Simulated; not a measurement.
Run this with the Python package of the program (0.2.0) and show what comes out.

`bend.py`:
```python
import dft as az
from ase import Atoms

atoms = Atoms(["C", "Si", "O", "Br", "H", "H", "H", "H"], positions=[
    [-0.6181, 0.6761, -0.5543],
    [-0.0697, -0.9448, -0.0373],
    [0.1169, -1.0584, 1.5927],
    [1.9987, -1.2759, -0.9487],
    [0.0271, 1.505, -0.2778],
    [-0.7775, 0.7929, -1.6548],
    [-1.615, 0.9477, -0.119],
    [1.0297, -0.6996, 1.9434],
])

first = az.Crystal.molecule_from_ase(atoms).calculation()
first = first.basis(gaussian="def2-SVP").functional("hf")
first = first.spin("collinear", total=1)
first = first.relax(force_tolerance=0.02, max_steps=80)
atoms.positions = first.run(threads=1).report["positions_ang"]

rows = []
for angle in [85, 95, 105, 115, 125, 140, 160]:
    bent = atoms.copy()
    bent.set_angle(1, 2, 7, angle, indices=[7])
    base = az.Crystal.molecule_from_ase(bent).calculation()
    base = base.basis(gaussian="def2-SVP").functional("hf")
    base = base.spin("collinear", total=1)
    rows.append((angle, base.run(threads=1).report["free_energy_ev"]))
floor = min(e for _, e in rows)
for angle, e in rows:
    print(f"angle Si1-O2-H7 = {angle:3d} deg   {1000 * (e - floor):9.1f} meV")
```

```console
$ python bend.py
angle Si1-O2-H7 =  85 deg       621.6 meV
angle Si1-O2-H7 =  95 deg       285.1 meV
angle Si1-O2-H7 = 105 deg        91.7 meV
angle Si1-O2-H7 = 115 deg         6.1 meV
angle Si1-O2-H7 = 125 deg         0.0 meV
angle Si1-O2-H7 = 140 deg        85.2 meV
angle Si1-O2-H7 = 160 deg       256.8 meV
```

Caveats:
- The scan is rigid, and the energies are electronic, in a modest basis. The zero is the lowest point of the grid, which needn't be the minimum.
- The run takes the species as open-shell (spin multiplicity 2), which needn't be its ground state.
- Hardware and time: 85 s on 1 thread of Arm Neoverse V1, on a shared host, peak memory 0.34 GiB.
